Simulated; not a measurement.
# KH: a closer look at a trial structure, part 4 of 4

This session takes a relaxed cell of KH and sets out to see whether it has a gap, which orbitals make up the states near it and how charge is shared, tighten the relaxation, test it by its phonons, locate the band edges and the effective masses and repeat the electronic structure at other levels of theory.

unnamed code; DFT PBE, scalar-relativistic, plane waves, PAW. Earlier steps stand in the parts before.

## (9) The same geometry with HSE06

Input file input.yaml:

```yaml
crystal:
  lattice:
    - [4.4619075929, 0.0, 0.0]
    - [-2.2309537965, 3.8641253248, 0.0]
    - [0.0, 0.0, 23.8]
  atoms:
    - { symbol: K, position: [0.6666666667, 0.3333333333, 0.2941176471] }
    - { symbol: H, position: [0.0, 0.0, 0.2941176471] }
  periodic: [true, true, false]
basis:
  ecutwfc: 420
kpoints:
  mp_grid: { grid: [6, 6, 1] }
  band_path:
    path:
      - [0.0, 0.0, 0.0]
      - [0.5, 0.0, 0.0]
      - [0.33333333, 0.33333333, 0.0]
      - [0.0, 0.0, 0.0]
    npoints: 4
hamiltonian:
  xc: hse06
scf:
  occupations: { method: gaussian, width: 0.02 }
output:
  forces: true
  stress: true
  eigenvalues: true
  populations: true
  dos: { projected: true, de: 0.02 }
  bader: false
  write_density: true
  write_potential: true
  elf: true
  volumetric_format: npy
```

The run is started by

```sh
$ dft run input.yaml --threads 1 --pin off --max-ram 2048MiB --backend cpu --events-out ev --progress --plain --runs-dir out
```

The log of the run:

```text
Warning: output.stress: scf.convergence.dr2_threshold = 1e-7 eV (the SCF's general default) is looser than the 2e-10 eV advised for a printed stress (1e-10 eV for each atom of the cell: 2). What an SCF threshold leaves in a stress goes as its square root, and in the free energy as the threshold itself, and one threshold admits the most on a small cell: of the crystals measured, under no hybrid functional and no lock of the moments, on runs that ended without the residual-converged pass, on stresses that held no estimate of that error, the worst erred by over 100 MPa in a component at 1e-7 eV an atom and by under 5 at 1e-10. Set scf.convergence.dr2_threshold to 2e-10 eV or tighter. The threshold is an SCF's pass mark: one that does not reach it within its budget of iterations ends unconverged, or closes short of it on a stop that the run arms, and scf.convergence.dr2_threshold's page says what that costs each kind of run
Warning: output.stress: scf.exx.energy_threshold = 1e-6 eV is looser than the 2e-8 eV advised for a stress under a hybrid functional (1e-8 eV for each atom of the cell: 2). Every SCF of the exchange loop can meet its threshold on dr2 while the loop round them stops early: no threshold on dr2 bounds what that leaves in the stress. Set scf.exx.energy_threshold to 2e-8 eV or tighter. The threshold is the loop's pass mark: a loop that does not reach it within its budget of cycles ends unconverged, and scf.exx.energy_threshold's page has the law
Warning: RAYON_NUM_THREADS=1 ignored (pool sized by the plan → 1); use --threads N
Engine: dft, aarch64-unknown-linux-gnu
Pseudopotentials: kind: paw
Pseudopotential: K, paw, valence charge 9, recommended cutoff 420 eV (normal), K.paw
Pseudopotential: H, paw, valence charge 1, recommended cutoff 420 eV (normal), H.paw
Functional definition: HSE06
  parameter a = 0.25
  parameter omega = 0.11/bohr
  exchange = pbe_x - a*pbe_x_sr(omega) + a*exact_x_sr(omega)
  correlation = pbe_c
Crystal: 2 atoms, lattice volume = 410.345 Å³
Basis set: ecut = 420 eV, 8089 PW (Γ), exchange–correlation on 60×60×320 points (8 copies of the dense FFT grid, shifted against one another)
Bands: 9, of which v1, the nominal top of the filled ones, is band 5 counted from 1 (4 counted from 0)
Symmetry: 12 space group operations
Space group: P-6m2 (ITA 187), of the structure as read, at distance tolerance 7.4e-5 Å
k-points: 7 of 36 (time reversal used)
Non-local potential: K, projectors of the file, l = 0: 3, l = 1: 2, l = 2: 2
Non-local potential: H, projectors of the file, l = 0: 2, l = 1: 1
PAW form: soft (Blöchl's): semilocal exchange-correlation on the pseudo side does not see the compensation charge
PAW frozen core: K, regenerated for the run's functional, and the local potential with it (the file was generated under x = pbe(κ = 0.804, μ = 0.2195149727645171), c = pbe(β = 0.06672455060314922))
PAW one-centre angular grid: K, 110 points (default); XC on 64 Gauss nodes
PAW one-centre angular grid: H, 110 points (default); XC on 64 Gauss nodes
Initial density: superposition of atomic densities (neutral atoms: chi_scale 0, normalization atom), corrected by the library's trained network
Initial wavefunctions: pseudopotential atomic-orbital guess
Functional: x = pbe(κ = 0.804, μ = 0.2195149727645171), c = pbe(β = 0.06672455060314922), warm-up for x = pbe(κ = 0.804, μ = 0.2195149727645171) + 0.25 (exact − pbe) at short range (hse, ω = 0.20786987370883472 Å⁻¹), c = pbe(β = 0.06672455060314922); HSE06 as pw.x's `hse` composes it (authors' and Libxc's form: `xc: wpbeh`)
SCF iter   1: F=—  HF=-1553.736255 eV  |F-HF|=—  |Δ(HF+E_count)|=         —  Δρ=5.05e-4  dr2=1.56e-3  ethr=1.77e-3  ⟨swp⟩=17.0  Hψ=474  notcnv=3
preconditioner: auto → none  [insulator: Δε(μ)=3.076 eV  Ē_g=4.975 eV  σ=0.020 eV  W_gap=1.00  n_scr=10 (ndim 8)  ℏωp=2.6 eV  f_vac=0.800  D(μ)=0.00/eV (n_scr^D=0)]
iter 2 solved again at ethr=1.45e-6 eV; its pass at ethr=1.56e-5 eV (dr2=1.45e-4 eV) is discarded
SCF iter   2: F=-1553.739793 eV  HF=-1553.738761 eV  |F-HF|=1.03e-3  |Δ(HF+E_count)|=   2.51e-3  Δρ=2.48e-4  dr2=1.46e-4  ethr=1.45e-6  ⟨swp⟩=2.7  Hψ=356  notcnv=0  defer=8
SCF 1 stopped early in 2 iterations: F = -1553.739793 eV  dr2 = 1.46e-4
Initial density: handed on by an earlier stage of this run
Initial wavefunctions: those handed on with the density
Functional: x = pbe(κ = 0.804, μ = 0.2195149727645171) + 0.25 (exact − pbe) at short range (hse, ω = 0.20786987370883472 Å⁻¹), c = pbe(β = 0.06672455060314922); HSE06 as pw.x's `hse` composes it (authors' and Libxc's form: `xc: wpbeh`)
Exchange kernel: α = 0.2500, screened, ω = 0.2079 Å⁻¹, Wigner–Seitz truncation, v(0) = 1046.8475 eV·Å³, q-mesh 6×6×1, nearest image of the exchange supercell L = 23.80 Å, pair-density grid 27×27×160, without the augmentation charges, whose exchange is taken in its separable form by FFT convolution over the k-point mesh (the finest that the files' search goes to)
Frozen-core exchange: fock
SCF iter   1: F=—  HF=-1554.667165 eV  |F-HF|=—  |Δ(HF+E_count)|=         —  Δρ=7.53e-4  dr2=2.37e-3  ethr=1.46e-5  ⟨swp⟩=11.7  Hψ=387  notcnv=0
preconditioner: auto → none  [insulator: Δε(μ)=3.877 eV  Ē_g=5.844 eV  σ=0.020 eV  W_gap=1.00  n_scr=10 (ndim 8)  ℏωp=2.6 eV  f_vac=0.805  D(μ)=0.00/eV (n_scr^D=0)]
SCF iter   2: F=—  HF=-1554.667389 eV  |F-HF|=—  |Δ(HF+E_count)|=   2.24e-4  Δρ=3.89e-4  dr2=4.64e-4  ethr=1.46e-5  ⟨swp⟩=5.3  Hψ=192  notcnv=0  defer=3
SCF iter   3: F=—  HF=-1554.668772 eV  |F-HF|=—  |Δ(HF+E_count)|=   1.38e-3  Δρ=1.00e-4  dr2=7.18e-5  ethr=3.36e-6  ⟨swp⟩=5.3  Hψ=220  notcnv=0  defer=14
SCF iter   4: F=—  HF=-1554.668789 eV  |F-HF|=—  |Δ(HF+E_count)|=   1.63e-5  Δρ=1.17e-5  dr2=1.44e-6  ethr=6.43e-7  ⟨swp⟩=4.4  Hψ=190  notcnv=0  defer=21
SCF iter   5: F=-1554.668802 eV  HF=-1554.668801 eV  |F-HF|=1.09e-6  |Δ(HF+E_count)|=   1.20e-5  Δρ=6.72e-6  dr2=2.85e-7  ethr=4.08e-9  ⟨swp⟩=5.9  Hψ=273  notcnv=0  defer=12
SCF 2 stopped early in 5 iterations: F = -1554.668802 eV  dr2 = 2.85e-7
hybrid outer 1: dexx = +1.261e-3 eV, tail = 3.04e-6 eV
Exchange kernel: α = 0.2500, screened, ω = 0.2079 Å⁻¹, Wigner–Seitz truncation, v(0) = 1046.8475 eV·Å³, q-mesh 6×6×1, nearest image of the exchange supercell L = 23.80 Å, pair-density grid 27×27×160, without the augmentation charges, whose exchange is taken in its separable form by FFT convolution over the k-point mesh (the finest that the files' search goes to)
Frozen-core exchange: fock
SCF iter   1: F=—  HF=-1554.668828 eV  |F-HF|=—  |Δ(HF+E_count)|=         —  Δρ=1.23e-5  dr2=1.83e-7  ethr=1.52e-7  ⟨swp⟩=8.7  Hψ=245  notcnv=0
preconditioner: auto → none  [insulator: Δε(μ)=3.781 eV  Ē_g=5.803 eV  σ=0.020 eV  W_gap=1.00  n_scr=10 (ndim 8)  ℏωp=2.6 eV  f_vac=0.813  D(μ)=0.00/eV (n_scr^D=0)]
SCF iter   2: F=—  HF=-1554.668828 eV  |F-HF|=—  |Δ(HF+E_count)|=   7.60e-8  Δρ=4.09e-6  dr2=2.08e-8  ethr=1.58e-9  ⟨swp⟩=4.3  Hψ=138  notcnv=0  defer=5
SCF iter   3: F=-1554.668828 eV  HF=-1554.668828 eV  |F-HF|=6.03e-10  |Δ(HF+E_count)|=   2.14e-8  Δρ=6.97e-7  dr2=2.94e-9  ethr=1.98e-10  ⟨swp⟩=4.7  Hψ=184  notcnv=0  defer=13
SCF 3 converged in 3 iterations: F = -1554.668828 eV  dr2 = 2.94e-9
  Residual-converged pass: ⟨swp⟩=3.0  Hψ=122  notcnv=0  max |occ|·‖R‖ = 2.2e-6 eV (tolerance 2.4e-6 eV)  dr2=3.05e-9  dr2_onsite=6.53e-11  max |Δocc| = 0.0e0
hybrid outer 2: dexx = +4.020e-8 eV, tail = 7.91e-9 eV, Δε = 1.71e-3 eV (about 9.78e-5 eV left of the loop's levels)
NSCF: frozen V_eff on 13 k-points
hybrid SCF converged: 2 outer / 8 inner (+2 warm-up), last move |dexx| = 4.02e-8 eV, tail = 7.91e-9 eV
Stability not checked: this state was not tested for a lower state beside it, because the functional holds exact exchange (a hybrid, or Hartree-Fock), whose exchange loop this test does not read (fock_operator; see scf.lower_state_search)
Free energy (F): -1554.668828 eV
Frozen-core exchange: fock
Harris-Foulkes:  -1554.668828 eV  (|F-HF|=6.03e-10)
Internal energy: -1554.668828 eV  (E = F + TS)
E sigma→0 (E₀):  -1554.668828 eV
Fermi energy:    -2.592463 eV
--- Per-component energies (eV) ---
  E_band       = -192.210101
  E_kinetic    = 266.755988
  E_local      = -3484.119623  (includes V_loc(G=0)·N_el)
  E_nonlocal   = 14.014731
  E_hartree    = 1616.981067
  E_xc         = -115.023163
  E_vxc        = -139.662992  (∫ρ·V_xc dr)
  E_exx        = -25.581718  (= α·E_x^exact, valence–valence)
  E_paw        = -786.411163  (= ΣΔE_a)
  E_vpaw       = -31.995614  (= ΣTr[D̂ρ^β])
  E_aug_tail   = -0.001097  (compensation charges beyond the density's cutoff)
  E_ewald      = 958.857277
  E_core_change = -0.141127  (= ΣΔE_core)
  E_smearing   = -0.000000  (= −TS)
  E_closure    = -0.000000  (closes the sum)
  Σ components = -1554.668828   (vs F -1554.668828, Δ=-2.27e-13)
--- Forces (eV/Å), atoms counted from 1 ---
  atom   1  K      0.00000000     0.00000000     0.00000000
  atom   2  H      0.00000000     0.00000000     0.00000000
  max |Σ_I F_I| component: 3.70e-17 eV/Å
--- 2D stress c σ (N/m, compression-positive) ---
       -0.013738      -0.000000       0.000000
       -0.000000      -0.013738       0.000000
        0.000000       0.000000       0.000000
  P = ½ c Tr σ = -0.0137 N/m
--- Band table (eV; the first three rows and the last of 7) ---
  k-point 0: bands = ["-36.2080", "-18.4728", "-18.2497", "-18.2497", "-5.5246", "-0.7021", "-0.3807", "0.5172", "0.5836"]
  k-point 1: bands = ["-36.2064", "-18.4698", "-18.2792", "-18.2552", "-5.3060", "-0.4528", "-0.1764", "0.7833", "0.8070"]
  k-point 2: bands = ["-36.2033", "-18.4638", "-18.3369", "-18.2663", "-4.8383", "0.2336", "0.2773", "1.3442", "1.5698"]
  k-point 6: bands = ["-36.2010", "-18.4594", "-18.3433", "-18.3109", "-4.4828", "1.0650", "1.6358", "1.8198", "2.1420"]
  the weakly bound empty levels are not read free of the cell's end (exact_exchange)
--- Löwdin populations: 2 sites ---
  site symbol       q [e]
     0      K      8.3208
     1      H      1.6401
  spilling = 0.003915 (of n_electrons = 10.000000)
```

Run time: 8.5 min. Hardware: 1 thread of Arm Neoverse V2, shared host; peak memory 1.3 GiB.

By site:

```
atom  Löwdin electrons
  K1              8.32
  H2              1.64
```

bands.tsv at the labelled points (eV, zero at the valence-band top; the bands nearest the gap):

```tsv
point	band 5	band 6	band 7	band 8	band 9
Γ	-1.04	3.78	4.10	5.00	5.07
M	-0.11	4.89	5.65	6.33	6.38
K	0.00	5.55	6.12	6.30	6.62
Γ	-1.04	3.78	4.10	5.00	5.07
```

Highest filled and lowest empty level along the path:

```
distance (1/Å)  highest filled (eV)  lowest empty (eV)
          0.00                -1.04               3.78
          0.81                -0.11               4.89
          1.28                 0.00               5.55
          2.22                -1.04               3.78
```

Counts of states by energy window (eV from the valence-band top), total and by projection:

```
from  to  total  K 4s  H 1s
  -8  -7   0.00  0.00  0.00
  -7  -6   0.00  0.00  0.00
  -6  -5   0.00  0.00  0.00
  -5  -4   0.00  0.00  0.00
  -4  -3   0.00  0.00  0.00
  -3  -2   0.00  0.00  0.00
  -2  -1   0.02  0.01  0.01
  -1   0   1.95  0.31  1.58
   0   1   0.03  0.00  0.03
   1   2   0.00  0.00  0.00
   2   3   0.00  0.00  0.00
   3   4   0.13  0.00  0.00
   4   5   2.41  0.88  0.16
```

The solved bands begin to run out at 5.1 eV, so nothing above is shown.

A further 8 or so states lie below the table's range.

Density in a lattice plane of the grid's cell (edges 4.46 and 4.46 Å, at 0.294 of the third edge), which holds K and H.

Values in e/Å³, 12 rows by 12 columns:
```
0.69 0.29 0.11 0.05 0.03 0.02 0.02 0.03 0.05 0.11 0.29 0.67
0.22 0.11 0.05 0.02 0.01 0.01 0.01 0.02 0.05 0.11 0.21 0.29
0.09 0.05 0.02 0.01 0.01 0.01 0.01 0.02 0.05 0.08 0.12 0.13
0.06 0.03 0.01 0.01 0.00 0.01 0.01 0.03 0.06 0.11 0.13 0.11
0.07 0.02 0.01 0.01 0.01 0.01 0.02 0.09 0.27 0.50 0.48 0.24
0.09 0.02 0.01 0.01 0.01 0.02 0.11 0.54 1.52 2.10 1.46 0.47
0.07 0.03 0.02 0.02 0.03 0.09 0.54 2.18 3.74 3.79 2.14 0.47
0.06 0.05 0.05 0.05 0.06 0.27 1.52 3.74 4.14 3.77 1.51 0.25
0.09 0.11 0.11 0.08 0.11 0.50 2.10 3.79 3.77 2.15 0.51 0.11
0.22 0.29 0.21 0.12 0.13 0.48 1.46 2.14 1.51 0.51 0.14 0.13
0.69 0.67 0.29 0.13 0.11 0.24 0.47 0.47 0.25 0.11 0.13 0.29
1.71 0.69 0.22 0.09 0.06 0.07 0.09 0.07 0.06 0.09 0.22 0.69
```
Columns run along the first of these edges and rows up along the second, over one cell in 12 and 12 even steps from the bottom left corner. Atoms in the plane (fractional): K at (0.67, 0.33), H at (1.00, 1.00).

ELF in the same plane.

Values, 12 rows by 12 columns:
```
1.00 1.00 0.98 0.36 0.03 0.02 0.02 0.03 0.38 0.97 1.00 1.00
1.00 0.98 0.87 0.25 0.02 0.01 0.02 0.27 0.85 0.98 0.99 1.00
0.40 0.36 0.25 0.06 0.01 0.01 0.05 0.22 0.35 0.39 0.42 0.42
0.05 0.03 0.02 0.01 0.01 0.01 0.02 0.03 0.05 0.08 0.09 0.07
0.14 0.02 0.01 0.01 0.01 0.01 0.03 0.17 0.43 0.59 0.60 0.43
0.27 0.02 0.02 0.05 0.02 0.03 0.30 0.73 0.86 0.86 0.86 0.75
0.14 0.03 0.27 0.22 0.03 0.17 0.73 0.87 0.79 0.80 0.88 0.75
0.05 0.38 0.85 0.35 0.05 0.43 0.86 0.79 0.57 0.79 0.85 0.44
0.39 0.97 0.98 0.39 0.08 0.59 0.86 0.80 0.79 0.86 0.60 0.08
0.99 1.00 0.99 0.42 0.09 0.60 0.86 0.88 0.85 0.60 0.10 0.41
1.00 1.00 1.00 0.42 0.07 0.43 0.75 0.75 0.44 0.08 0.41 1.00
1.00 1.00 1.00 0.40 0.05 0.14 0.27 0.14 0.05 0.39 0.99 1.00
```
Columns run along the first of these edges and rows up along the second, over one cell in 12 and 12 even steps from the bottom left corner. Atoms in the plane (fractional): K at (0.67, 0.33), H at (1.00, 1.00).

Both are smooth fields of the valence electrons: close to the nuclei they are not physical.

Outside the cores ELF peaks at 1.00 beside H, off the lines to its neighbours, 1.4 Å from H; 1.00 at H.

## (10) The levels side by side

```
level  gap (eV)  gap less that of HSE06 (eV)  pressure (GPa)  CPU time  against the first
  PBE      2.99                        -0.79             n/a      27 s                × 1
HSE06      3.78                        +0.00             n/a   8.5 min               × 19
```

All at the geometry relaxed with the first. 

## (11) Outcome

The summary covers parts 1 to 4.

| quantity | value |
| --- | --- |
| gap | 2.99 eV, indirect on the path |
| Bader charges | K +0.79, H -0.79 e |
| highest frequency on the q mesh (Γ without the LO field) | 796 cm⁻¹ |
| zero-point energy | 59.9 meV/atom |
| S and C_V at 300 K | 4.24 and 2.30 k_B/atom |
| gap (HSE06) | 3.78 eV, indirect on the path |

What this shows: It has a gap of 2.99 eV, with the valence top at K and the conduction bottom at Γ on the path. Of the projected weight, the top eV of the valence band is H 1s (82 %). By Bader's charges (0.8 e at most) the bonding is largely ionic. No mode on the 3×3×1 mesh is imaginary. At 300 K the heat capacity has reached 77 % of the Dulong–Petit value. The gap runs from 2.99 eV with PBE to 3.78 eV with HSE06. Exact exchange in HSE06 widens it by 0.79 eV. HSE06 cost 19 times the CPU time of PBE on a shared host.
